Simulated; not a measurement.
This script for a single point from an input written key by key of C₂H₆F₂Si, SMILES C[Si](C)(F)F with the Python package of the program (0.2.0) holds a mistake.

`deck.py`:
```python
"""C2H6F2Si through the session interface."""

import dft


def main() -> None:
    deck = {
        "crystal": {
            "periodic": [False, False, False],
            "atoms": [
                {"symbol": "C", "position_ang": [-1.4942, 0.1821, 0.2645]},
                {"symbol": "Si", "position_ang": [0.078, 0.2872, -0.6186]},
                {"symbol": "C", "position_ang": [1.4095, -0.5201, 0.3118]},
                {"symbol": "F", "position_ang": [0.0066, -0.4322, -2.0397]},
                {"symbol": "F", "position_ang": [0.4748, 1.8184, -0.8812]},
                {"symbol": "H", "position_ang": [-1.4923, 0.7458, 1.2219]},
                {"symbol": "H", "position_ang": [-1.8312, -0.8037, 0.4333]},
                {"symbol": "H", "position_ang": [-2.2864, 0.7342, -0.3416]},
                {"symbol": "H", "position_ang": [1.5944, -0.0261, 1.3408]},
                {"symbol": "H", "position_ang": [2.3915, -0.4639, -0.1963]},
                {"symbol": "H", "position_ang": [1.2145, -1.5787, 0.5258]},
            ],
        },
        "basis": {"gaussian": {"orbitals": "def2-SVP"}},
        "hamiltonian": {"xc": {"name": "BHLYP"}},
    }
    session = dft.Session.from_dict(deck)
    data = session.execute().report

    for key in ("converged", "free_energy_ev", "reference_energy_ev", "n_frozen", "n_occupied", "n_virtual"):
        print(f"{key:22s} {data[key]}")
    symbols = ["C", "Si", "C", "F", "F", "H", "H", "H", "H", "H", "H"]


if __name__ == "__main__":
    main()
```

Running `python deck.py` prints:
```text
Traceback (most recent call last):
  File "deck.py", line 36, in <module>
    main()
    ~~~~^^
  File "deck.py", line 28, in main
    data = session.execute().report
           ^^^^^^^^^^^^^^^
AttributeError: 'dft.Session' object has no attribute 'execute'
```

Why does it end like this?

The fault: a session has to be planned before it's executed. Mended:

Script `deck.py`:
```python
"""C2H6F2Si through the session interface."""

import dft


def main() -> None:
    deck = {
        "crystal": {
            "periodic": [False, False, False],
            "atoms": [
                {"symbol": "C", "position_ang": [-1.4942, 0.1821, 0.2645]},
                {"symbol": "Si", "position_ang": [0.078, 0.2872, -0.6186]},
                {"symbol": "C", "position_ang": [1.4095, -0.5201, 0.3118]},
                {"symbol": "F", "position_ang": [0.0066, -0.4322, -2.0397]},
                {"symbol": "F", "position_ang": [0.4748, 1.8184, -0.8812]},
                {"symbol": "H", "position_ang": [-1.4923, 0.7458, 1.2219]},
                {"symbol": "H", "position_ang": [-1.8312, -0.8037, 0.4333]},
                {"symbol": "H", "position_ang": [-2.2864, 0.7342, -0.3416]},
                {"symbol": "H", "position_ang": [1.5944, -0.0261, 1.3408]},
                {"symbol": "H", "position_ang": [2.3915, -0.4639, -0.1963]},
                {"symbol": "H", "position_ang": [1.2145, -1.5787, 0.5258]},
            ],
        },
        "basis": {"gaussian": {"orbitals": "def2-SVP"}},
        "hamiltonian": {"xc": {"name": "BHLYP"}},
    }
    session = dft.Session.from_dict(deck)
    data = session.plan(threads=1).execute().report

    for key in ("converged", "free_energy_ev", "reference_energy_ev", "n_frozen", "n_occupied", "n_virtual"):
        print(f"{key:22s} {data[key]}")
    symbols = ["C", "Si", "C", "F", "F", "H", "H", "H", "H", "H", "H"]


if __name__ == "__main__":
    main()
```

After the fix:

`python deck.py` gives:
```text
converged              True
free_energy_ev         -15475.62047211888
reference_energy_ev    -15475.62047211888
n_frozen               0
n_occupied             [25, 25]
n_virtual              [79, 79]
```

What to keep in mind:
- Total energies depend on the basis set; only differences at equal settings carry meaning.
- The geometry is a force-field or estimated start, not a minimum of this method, and the basis set is short of its limit.
- Timing: 3.4 s on 1 thread of Intel(R) Xeon(R) Platinum 8259CL CPU @ 2.50GHz (Skylake/Cascade Lake) (shared host), peak memory 0.25 GiB.

(Lines on the test bed's own set-up are left out of the output.)
